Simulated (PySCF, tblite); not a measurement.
**C5H10N2SeSi: geometry, infrared bands and NMR shifts**

What infrared bands and NMR shifts should C5H10N2SeSi (`Cc1cn([SiH2][SeH])c(C)n1`) show?

Computed with tblite 0.8.0 and PySCF 2.14.0, with density-fitted response routines of our own, on a single molecule in the gas phase. Atoms count from 0, in the outputs and in this text.

**1. The molecule as given**

19 atoms, charge 0, multiplicity 1; geometry from: force field or distance geometry start.

Bonds of the start (Å): C0–C1 1.50, C1–C2 1.37, C2–N3 1.35, N3–Si4 1.80, Si4–Se5 2.29, N3–C6 1.35, C6–C7 1.49, C6–N8 1.35, N8–C1 1.35, C0–H9 1.10, C0–H10 1.11, C0–H11 1.11, C2–H12 1.09, Si4–H13 1.46, Si4–H14 1.47, Se5–H15 1.54, C7–H16 1.11, C7–H17 1.12, C7–H18 1.11.

**2. Geometry optimisation with GFN2-xTB**

Job settings and geometry (Å):

```
{"job": {"kind": "relax", "xc": "GFN2-xTB", "basis": "xTB"}, "charge": 0, "multiplicity": 1}
C      3.056300     0.628600    -0.503000
C      1.661000     0.137500    -0.251400
C      0.752700     0.714700     0.600400
N     -0.397700     0.025000     0.495700
Si    -1.944600     0.413700     1.332500
Se    -3.273400     1.593600    -0.109200
C     -0.151800    -0.950200    -0.407200
C     -1.157800    -1.950500    -0.859100
N      1.112400    -0.913400    -0.887500
H      3.686300    -0.202600    -0.852000
H      3.480800     1.047800     0.427800
H      3.011200     1.420100    -1.277300
H      0.882400     1.599700     1.221400
H     -2.623800    -0.824400     1.719300
H     -1.673500     1.235300     2.522600
H     -2.172100     2.657400    -0.252100
H     -1.536500    -2.532300     0.009000
H     -0.708300    -2.662100    -1.592800
H     -2.013400    -1.428800    -1.344700
```

Run with:

```
$ OMP_NUM_THREADS=1 python probes_run.py task.json out
```

The driver reads the jobs from task.json and runs them one after another.

The program printed:

```text
step      E/eV     max force
  0    -724.20794    2.622
  1    -724.41979    1.034
  2    -724.46844    0.548
  3    -724.49212    0.319
  4    -724.49806    0.197
  5    -724.50563    0.179
  6    -724.51082    0.218
  7    -724.51891    0.201
  8    -724.52406    0.189
  9    -724.52847    0.219
 10    -724.53214    0.174
 11    -724.53501    0.126
 12    -724.53656    0.074
 13    -724.53758    0.079
 14    -724.53863    0.086
 15    -724.53977    0.080
 16    -724.54072    0.061
 17    -724.54141    0.057
 18    -724.54200    0.054
 19    -724.54262    0.068
 20    -724.54330    0.069
 21    -724.54403    0.058
 22    -724.54481    0.067
 23    -724.54550    0.061
 24    -724.54602    0.054
 25    -724.54640    0.043
 26    -724.54676    0.046
 27    -724.54714    0.045
 28    -724.54744    0.039
 29    -724.54763    0.034
 30    -724.54777    0.034
 31    -724.54792    0.037
 32    -724.54815    0.043
 33    -724.54842    0.050
 34    -724.54870    0.035
 35    -724.54896    0.036
 36    -724.54924    0.039
 37    -724.54957    0.066
 38    -724.54993    0.068
 39    -724.55023    0.041
 40    -724.55048    0.037
 41    -724.55075    0.050
 42    -724.55111    0.065
 43    -724.55158    0.069
 44    -724.55210    0.050
 45    -724.55264    0.056
 46    -724.55323    0.059
 47    -724.55391    0.066
 48    -724.55473    0.059
 49    -724.55491    0.108
 50    -724.55607    0.075
 51    -724.55656    0.062
 52    -724.55753    0.036
 53    -724.55769    0.030
 54    -724.55792    0.029
 55    -724.55810    0.036
 56    -724.55834    0.034
 57    -724.55858    0.038
 58    -724.55879    0.038
 59    -724.55899    0.033
 60    -724.55925    0.035
 61    -724.55957    0.035
 62    -724.55991    0.039
 63    -724.56020    0.038
 64    -724.56049    0.036
 65    -724.56080    0.053
 66    -724.56096    0.084
 67    -724.56148    0.050
 68    -724.56193    0.049
 69    -724.56257    0.048
 70    -724.56310    0.059
 71    -724.56358    0.062
 72    -724.56422    0.066
 73    -724.56489    0.073
 74    -724.56566    0.064
 75    -724.56625    0.041
 76    -724.56661    0.040
 77    -724.56684    0.040
 78    -724.56709    0.037
 79    -724.56742    0.034
 80    -724.56778    0.031
 81    -724.56794    0.031
 82    -724.56814    0.028
 83    -724.56830    0.032
 84    -724.56845    0.034
 85    -724.56859    0.030
 86    -724.56877    0.028
 87    -724.56897    0.030
 88    -724.56918    0.043
 89    -724.56942    0.046
 90    -724.56973    0.047
 91    -724.57009    0.042
 92    -724.57037    0.029
 93    -724.57050    0.019
 94    -724.57056    0.018
 95    -724.57062    0.020
 96    -724.57069    0.019
 97    -724.57073    0.012
 98    -724.57076    0.014
 99    -724.57078    0.014
100    -724.57081    0.014
101    -724.57084    0.017
102    -724.57088    0.017
103    -724.57093    0.016
104    -724.57101    0.019
105    -724.57111    0.021
106    -724.57123    0.022
107    -724.57135    0.030
108    -724.57150    0.037
109    -724.57168    0.034
110    -724.57183    0.022
111    -724.57193    0.019
112    -724.57200    0.018
113    -724.57209    0.020
114    -724.57221    0.025
115    -724.57235    0.022
116    -724.57243    0.030
117    -724.57249    0.029
118    -724.57254    0.023
119    -724.57266    0.018
120    -724.57274    0.020
121    -724.57280    0.018
122    -724.57284    0.016
123    -724.57288    0.017
124    -724.57294    0.017
125    -724.57301    0.019
126    -724.57307    0.019
127    -724.57312    0.019
128    -724.57318    0.020
129    -724.57325    0.018
130    -724.57333    0.020
131    -724.57337    0.011
132    -724.57338    0.010
133    -724.57339    0.007
```

Relaxation path: (not every step is listed)

| step | energy from step 0 (eV) | largest force (eV/Å) |
| --- | --- | --- |
| 0 | 0.0000 | 2.6215 |
| 1 | -0.2119 | 1.0338 |
| 2 | -0.2605 | 0.5483 |
| 3 | -0.2842 | 0.3186 |
| 4 | -0.2901 | 0.1966 |
| 5 | -0.2977 | 0.1789 |
| 6 | -0.3029 | 0.2178 |
| 7 | -0.3110 | 0.2011 |
| 8 | -0.3161 | 0.1892 |
| 20 | -0.3354 | 0.0692 |
| 32 | -0.3402 | 0.0425 |
| 44 | -0.3442 | 0.0500 |
| 56 | -0.3504 | 0.0336 |
| 68 | -0.3540 | 0.0492 |
| 80 | -0.3598 | 0.0312 |
| 92 | -0.3624 | 0.0285 |
| 104 | -0.3631 | 0.0187 |
| 116 | -0.3645 | 0.0300 |
| 128 | -0.3652 | 0.0203 |
| 129 | -0.3653 | 0.0184 |
| 130 | -0.3654 | 0.0203 |
| 131 | -0.3654 | 0.0110 |
| 132 | -0.3654 | 0.0102 |
| 133 | -0.3655 | 0.0073 |

Close pairs (by a distance rule), those that changed most:

| bond | before (Å) | after (Å) | change (Å) |
| --- | --- | --- | --- |
| Se5–H15 | 1.538 | 1.436 | -0.102 |
| N3–Si4 | 1.801 | 1.740 | -0.061 |
| C6–N8 | 1.353 | 1.296 | -0.057 |
| C2–N3 | 1.345 | 1.384 | +0.039 |
| C7–H17 | 1.117 | 1.086 | -0.031 |
| C1–N8 | 1.345 | 1.373 | +0.028 |
| N3–C6 | 1.352 | 1.377 | +0.025 |
| C7–H18 | 1.114 | 1.090 | -0.023 |

The final coordinates are the input of the step that follows.

**3. Harmonic vibrations with GFN2-xTB**

Job settings and geometry (Å):

```
{"job": {"kind": "ir", "xc": "GFN2-xTB", "basis": "xTB"}, "charge": 0, "multiplicity": 1}
C      3.104049     0.559426    -0.454603
C      1.680086     0.223126    -0.194775
C      0.823462     0.737835     0.724984
N     -0.392522     0.096584     0.561836
Si    -1.844772     0.392739     1.473586
Se    -3.409067     1.333868     0.097515
C     -0.188807    -0.788753    -0.472593
C     -1.249407    -1.693661    -0.973233
N      1.022107    -0.731085    -0.931172
H      3.715895    -0.338026    -0.387061
H      3.454236     1.292879     0.267064
H      3.214401     0.962301    -1.460177
H      0.955067     1.491976     1.473053
H     -2.384694    -0.879167     1.936996
H     -1.480695     1.320509     2.536028
H     -2.488879     1.801463    -0.901276
H     -1.574514    -2.373116    -0.186051
H     -0.850540    -2.272380    -1.800586
H     -2.115211    -1.127267    -1.316999
```

The program printed:

```text
mode    cm-1     km/mol
  1      26.7      2.50
  2      58.7      1.25
  3      71.0      0.49
  4      94.1     17.61
  5     117.0      1.46
  6     145.4      2.79
  7     176.7      2.96
  8     200.1      3.27
  9     249.5      0.89
 10     321.2      1.88
 11     357.1     36.89
 12     403.4     13.75
 13     470.1     49.40
 14     491.8     56.08
 15     571.8     29.56
 16     591.9     44.07
 17     595.4      6.85
 18     632.5     11.50
 19     641.9      8.37
 20     705.8    469.37
 21     743.3     38.24
 22     747.3    190.75
 23     784.2     50.09
 24     987.8      1.82
 25    1007.0     29.66
 26    1027.2     11.72
 27    1034.9      6.56
 28    1036.6      8.01
 29    1098.1     29.27
 30    1143.9      7.08
 31    1289.2     71.20
 32    1308.2    180.81
 33    1359.1    264.82
 34    1391.5     40.96
 35    1396.3      8.99
 36    1454.9      7.66
 37    1463.9      7.59
 38    1464.5      4.36
 39    1478.5      5.86
 40    1576.9     39.15
 41    1605.8     58.66
 42    2081.9    331.15
 43    2306.5    248.93
 44    2312.1    182.87
 45    2990.3     20.28
 46    3004.5     19.01
 47    3012.1     19.23
 48    3027.9     22.69
 49    3043.4     26.61
 50    3068.7      5.50
 51    3171.6     23.87
```

Which atoms move in the most intense modes:

| cm⁻¹ | km/mol | atoms |
| --- | --- | --- |
| 706 | 469.4 | H13 43 %, H14 34 % |
| 747 | 190.8 | H13 45 %, H14 41 % |
| 1289 | 71.2 | N3 42 %, C6 20 %, C2 19 % |
| 1308 | 180.8 | C1 37 %, C6 18 %, N3 13 %, N8 11 % |
| 1359 | 264.8 | C1 24 %, C6 21 %, N3 20 %, N8 11 % |
| 2082 | 331.1 | H15 99 % |
| 2306 | 248.9 | H13 91 % |
| 2312 | 182.9 | H14 92 % |

**4. NMR shieldings: PBE0/pcSseg-1**

Settings changed since step 3:

```diff
@@ -1,2 +1,2 @@
-{"job": {"kind": "ir", "xc": "GFN2-xTB", "basis": "xTB"}, "charge": 0, "multiplicity": 1}
+{"job": {"kind": "nmr", "xc": "PBE0", "basis": "pcSseg-1"}, "charge": 0, "multiplicity": 1}
 C      3.104049     0.559426    -0.454603
```

With the program's defaults for keys left out, this is: GIAO PBE0/pcSseg-1 NMR shielding, non-relativistic, gas phase.

The program printed:

```text
coarse grid: 74608 points
cycle   1  E = -2996.0155991561  dE =  4.541e-01  |g| = 7.986e-01  |ddm| = 4.241e+00
cycle   2  E = -2995.9627936515  dE =  5.281e-02  |g| = 7.701e-01  |ddm| = 1.348e+00
cycle   3  E = -2996.0606551727  dE = -9.786e-02  |g| = 3.474e-01  |ddm| = 1.090e+00
cycle   4  E = -2996.0864663269  dE = -2.581e-02  |g| = 7.501e-02  |ddm| = 3.312e-01
cycle   5  E = -2996.0875208122  dE = -1.054e-03  |g| = 2.267e-02  |ddm| = 7.057e-02
cycle   6  E = -2996.0876220061  dE = -1.012e-04  |g| = 7.006e-03  |ddm| = 2.248e-02
cycle   7  E = -2996.0876334999  dE = -1.149e-05  |g| = 1.445e-03  |ddm| = 6.900e-03
cycle   8  E = -2996.0876339299  dE = -4.301e-07  |g| = 5.226e-04  |ddm| = 1.712e-03
final grid: 156744 points
cycle   9  E = -2996.0875746396  dE =  5.075e-10  |g| = 7.932e-04  |ddm| = 2.890e-03
cycle  10  E = -2996.0875743983  dE =  2.413e-07  |g| = 1.275e-03  |ddm| = 2.146e-03
cycle  11  E = -2996.0875747893  dE = -3.910e-07  |g| = 9.775e-05  |ddm| = 1.381e-03
cycle  12  E = -2996.0875747915  dE = -2.189e-09  |g| = 1.829e-05  |ddm| = 9.772e-05
cycle  13  E = -2996.0875747916  dE = -6.503e-11  |g| = 7.270e-06  |ddm| = 2.397e-05
converged SCF energy = -2996.0875747916

GIAO shielding tensors (ppm)
atom      isotropic    diamagn.    paramagn.     s11        s22        s33       span
  0 C      170.754     245.064     -74.310    159.450    164.207    188.604     29.154
  1 C       41.185     266.915    -225.730    -35.032     37.208    121.379    156.411
  2 C       64.340     255.005    -190.664    -13.344     86.623    119.743    133.087
  3 N       90.108     336.822    -246.714      4.334     85.257    180.732    176.397
  4 Si     374.424     880.820    -506.396    347.814    381.268    394.190     46.376
  5 Se    2210.729    3002.259    -791.531   1852.877   2158.231   2621.078    768.200
  6 C       34.505     257.719    -223.214    -36.230     36.899    102.846    139.076
  7 C      169.563     248.895     -79.333    157.355    162.201    189.132     31.777
  8 N      -49.761     337.755    -387.516   -237.609   -108.405    196.729    434.338
  9 H       29.239      27.828       1.412     24.710     27.294     35.714     11.004
 10 H       29.730      28.629       1.101     24.687     29.242     35.261     10.573
 11 H       29.266      28.256       1.009     24.998     27.185     35.614     10.616
 12 H       25.229      34.976      -9.747     21.861     25.093     28.733      6.872
 13 H       25.899      29.239      -3.340     22.826     23.563     31.307      8.482
 14 H       25.761      29.421      -3.660     20.941     24.637     31.705     10.764
 15 H       31.574      32.822      -1.248     21.440     27.613     45.668     24.228
 16 H       29.322      29.641      -0.319     24.989     28.148     34.829      9.840
 17 H       28.908      28.744       0.164     23.459     27.684     35.581     12.122
 18 H       28.741      30.310      -1.569     22.308     29.760     34.155     11.847
```

It took 1.8 min on 1 thread of Arm Neoverse N1, shared host; peak memory 1 GiB.

Shifts follow as δ = σ(reference) − σ, with reference shieldings (ppm) from runs at the same level and on the same kind of geometry: 1H TMS 31.72, 13C TMS 186.9, 29Si TMS 349.2, 15N NH3 267.7, 77Se Me2Se 1758. The references are single molecules in the gas phase, so shifts against H2O, NH3, PH3, H3PO4 or CFCl3 are not on the usual liquid scales and can be off by tens of ppm. Atoms listed in one row are averaged.

| atoms | environment | σ (ppm) | δ (ppm) |
| --- | --- | --- | --- |
| C6 | substituted aromatic carbon next to a ring nitrogen | 34.5 | 152.4 |
| C1 | substituted aromatic carbon next to a ring nitrogen | 41.2 | 145.7 |
| C2 | aromatic CH next to a ring nitrogen | 64.3 | 122.6 |
| C7 | methyl carbon on an aromatic ring | 169.6 | 17.4 |
| C0 | methyl carbon on an aromatic ring | 170.8 | 16.2 |
| H12 | hydrogen on an aromatic CH next to a ring nitrogen | 25.23 | 6.49 |
| H13, H14 | hydrogen on a silicon bonded to N, Se | 25.83 | 5.89 |
| H16, H17, H18 | hydrogen on a methyl carbon on an aromatic ring | 28.99 | 2.73 |
| H9, H10, H11 | hydrogen on a methyl carbon on an aromatic ring | 29.41 | 2.31 |
| H15 | hydrogen on a selenium bonded to Si | 31.57 | 0.14 |
| N8 | pyridine-type nitrogen of an azole | -49.8 | 317.5 |
| N3 | pyrrole-type ring nitrogen | 90.1 | 177.6 |
| Si4 | silicon bonded to N, Se, 2 H | 374.4 | -25.3 |
| Se5 | selenium bonded to Si, H | 2211 | -452 |

Charges from the same density, by scheme (e):

| atoms | Mulliken | IAO | Hirshfeld | ESP fit |
| --- | --- | --- | --- | --- |
| C0 | -0.11 | -0.43 | -0.12 | -0.74 |
| C1 | -0.19 | 0.07 | 0.02 | 0.70 |
| C2 | 0.13 | -0.16 | -0.06 | -0.66 |
| N3 | -0.75 | -0.38 | -0.12 | -0.16 |
| Si4 | 0.79 | 0.77 | 0.36 | 0.46 |
| Se5 | -0.42 | -0.24 | -0.08 | -0.30 |
| C6 | 0.25 | 0.21 | 0.10 | 0.58 |
| C7 | -0.17 | -0.45 | -0.12 | -0.38 |
| N8 | -0.42 | -0.35 | -0.21 | -0.74 |

Mayer bond orders: C0–C1 1.09, C1–C2 1.58, C2–N3 1.07, N3–Si4 0.84, Si4–Se5 0.97, N3–C6 1.06, C6–C7 1.10, C6–N8 1.65, N8–C1 1.29.

Ring of atoms C1, C2, N3, C6, N8: NICS(0) -10.6, NICS(1) -10.2, NICS(1)zz -25.7 ppm (means of both faces).

**5. Summary of results**

| quantity | value |
| --- | --- |
| strongest single infrared mode (GFN2-xTB) | 706 cm⁻¹, 469 km/mol |
| zero-point energy (GFN2-xTB) | 86.3 kcal/mol |
| 13C shifts against TMS (PBE0/pcSseg-1) | 152.4, 145.7, 122.6, 17.4, 16.2 ppm |
| 1H shifts against TMS (PBE0/pcSseg-1, means over atoms taken as alike) | 6.49, 5.89, 2.73, 2.31, 0.14 ppm |
| 15N shifts against NH3 (PBE0/pcSseg-1) | 317.5, 177.6 ppm |
| 29Si shifts against TMS (PBE0/pcSseg-1) | -25.3 ppm |
| 77Se shifts against Me2Se (PBE0/pcSseg-1) | -452 ppm |

**Reading.** Over 133 steps the energy fell by 0.365 eV; of the close pairs, Se5–H15 changed most, 1.538 to 1.436 Å. No mode is imaginary among the 51: a minimum at this level. The strongest single mode, at 706 cm⁻¹, moves mainly H13 and H14. Unscaled tight-binding wavenumbers are off by several per cent, some by more. Its intensities can rank the bands wrongly. At PBE0/pcSseg-1: The widest tensor belongs to Se5: span 768 ppm, with a paramagnetic part of -792 ppm. NICS(1)zz of -26 ppm above the planar ring from C1 marks a diatropic (aromatic) ring current. Spin-orbit coupling is left out, which matters for shieldings and couplings at and beside the heavy atoms.
